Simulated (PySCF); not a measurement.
# Cf(55+): dipole response in even-tempered 18s14p8d4f3g

Aim: the static polarisability and the C₆ coefficient of Cf(55+), method by method.

Program: PySCF 2.14.0. Level of theory: unrestricted determinants in a Gaussian basis, no spin-orbit coupling in the energies. These are calculated values, not measurements, unless marked.

## Step 1: The atom as given

```
Element     : californium (Z = 98)
Basis       : an uncontracted even-tempered set (18 s from 7.7 bohr⁻², ratio 2.5; 14 p from 10 bohr⁻², ratio 2.5; 8 d from 10 bohr⁻², ratio 2.5; 4 f from 47 bohr⁻², ratio 2.7; 3 g from 70 bohr⁻², ratio 2.7)
Hamiltonian : the spin-free X2C one-electron Hamiltonian (Gaussian nucleus)
State 1     : Cf(55+): [Kr] 4d7, high-spin 4F determinant
Methods     : UHF
```

The outer shells:

Cf55+ [Kr] 4d7
```
[Kr] core
4d [↑↓][↑↓][↑ ][↑ ][↑ ]
```

One driver process ran all states and methods and kept the integrals in memory. Each run is shown as the PySCF script that is equivalent to it; the logs are those of the runs themselves. The driver starts from symmetry-adapted Hartree-Fock orbitals, holds the occupation by maximum overlap and uses a logarithmic radial grid for functionals, so a plain start would take other cycles.

The integrals over 155 functions and the set-up took 1.2 s of CPU time.

## Step 2: Cf(55+): UHF

Level: UHF.

input.py reads:

```python
from pyscf import gto, scf, dft, mp, cc
mol = gto.M(atom="Cf 0 0 0", charge=55, spin=3, symmetry="D2h",
            basis=gto.etbs([(0, 18, 7.7, 2.5), (1, 14, 10, 2.5), (2, 8, 10, 2.5), (3, 4, 47, 2.7), (4, 3, 70, 2.7)]),
            nucmod="G")
mf = scf.UHF(mol).sfx2c1e()
mf.irrep_nelec = {'Ag': (8, 7), 'B1g': (2, 2), 'B2g': (2, 1), 'B3g': (2, 1), 'B1u': (3, 3), 'B2u': (3, 3), 'B3u': (3, 3)}
mf.kernel()
```

The program printed:

```text
damping factor = 0
level_shift factor = 0
DIIS = <class 'pyscf.scf.diis.CDIIS'>
diis_start_cycle = 1
diis_space = 10
diis_damp = 0
SCF conv_tol = 1e-09
SCF conv_tol_grad = None
number electrons alpha = 23  beta = 20
cycle= 1 E= -30693.0657751333  delta_E= -0.00735  |g|= 0.0474  |ddm|= 0.0212
cycle= 2 E= -30693.0658189787  delta_E= -4.38e-05  |g|= 0.0041  |ddm|= 0.00162
cycle= 3 E= -30693.0658193135  delta_E= -3.35e-07  |g|= 8.3e-05  |ddm|= 0.000154
cycle= 4 E= -30693.0658193135  delta_E= -3.64e-12  |g|= 1.03e-05  |ddm|= 2.51e-06
converged SCF energy = -30693.0658193135  <S^2> = 3.7502366  2S+1 = 4.0001183
```

It used 2.5 min of CPU time after the integrals (shared host).

Orbital energies by shell (radii are means over both spins):

```
shell  electrons  mean orbital energy (eV)  spread (eV)  rms radius (bohr)
 1s α          1                 -138738.9            0             0.0138
 1s β          1                 -138738.7            0             0.0138
 2s α          1                  -29133.4            0             0.0560
 2s β          1                  -29123.9            0             0.0560
 2p α          3                  -24405.9            0             0.0538
 2p β          3                  -24395.3            0             0.0538
 3s α          1                   -9690.0            0              0.142
 3s β          1                   -9685.6            0              0.142
 3p α          3                   -8367.2            0              0.148
 3p β          3                   -8362.0            0              0.148
 3d α          5                   -7251.7        2.708              0.136
 3d β          5                   -7241.1        9.125              0.136
 4s α          1                   -4399.0            0              0.287
 4s β          1                   -4373.0            0              0.287
 4p α          3                   -3914.0            0              0.307
 4p β          3                   -3883.7            0              0.307
 4d α          5                   -3464.5        4.837              0.307
 4d β          2                   -3451.5            0              0.307
```

⟨S²⟩ = 3.750, ⟨L²⟩ = 12.00.

The driver then solved the coupled dipole response at imaginary frequencies: mean α = 0.007208 bohr³, C₆ = 0.001177 au for a like pair.

Spin-orbit coupling is strong in this species (close to jj coupling), so the high-spin LS determinant is a model state, not a physical level.

Radial density 4πr²ρ of Cf(55+) at UHF, without picture-change correction:

```
r (bohr)  density  spin density
0.000322     16.1         0.000
0.000542     28.6         0.000
0.000911     48.4        -0.001
 0.00153     78.0        -0.001
 0.00258      116        -0.002
 0.00433      149        -0.002
 0.00729      156        -0.001
  0.0123      131         0.012
  0.0206      139         0.134
  0.0347      195         1.039
  0.0584      158         4.318
  0.0982      179         4.729
   0.165     97.7         0.790
   0.278     78.5        14.113
   0.467     10.3         2.143
   0.786   0.0306         0.008
```

## Step 3: Polarisabilities and C₆

Cf(55+), in atomic units:

```
method    mean α  C₆ (like pair)      S(−4)
   UHF  0.007208        0.001177  1.503e-05
```

α(iu) at UHF:

```
u (hartree)  α(iu) (bohr³)
          0       0.007208
       3.00       0.007077
       6.00       0.006722
       12.0       0.005703
       18.0       0.004713
       24.0       0.003924
       30.0       0.003324
       45.0       0.002361
       60.0       0.001813
       90.0       0.001224
        150      0.0007192
```

## Step 4: Summary of results

| quantity | value |
| --- | --- |
| α of Cf(55+) | 0.007208 (UHF) bohr³ |

A single London oscillator with the computed α and C₆ of Cf(55+) at UHF would have ω = 4 C₆ / (3 α²) = 30.2 hartree. The basis is finite, and no extrapolation was made.
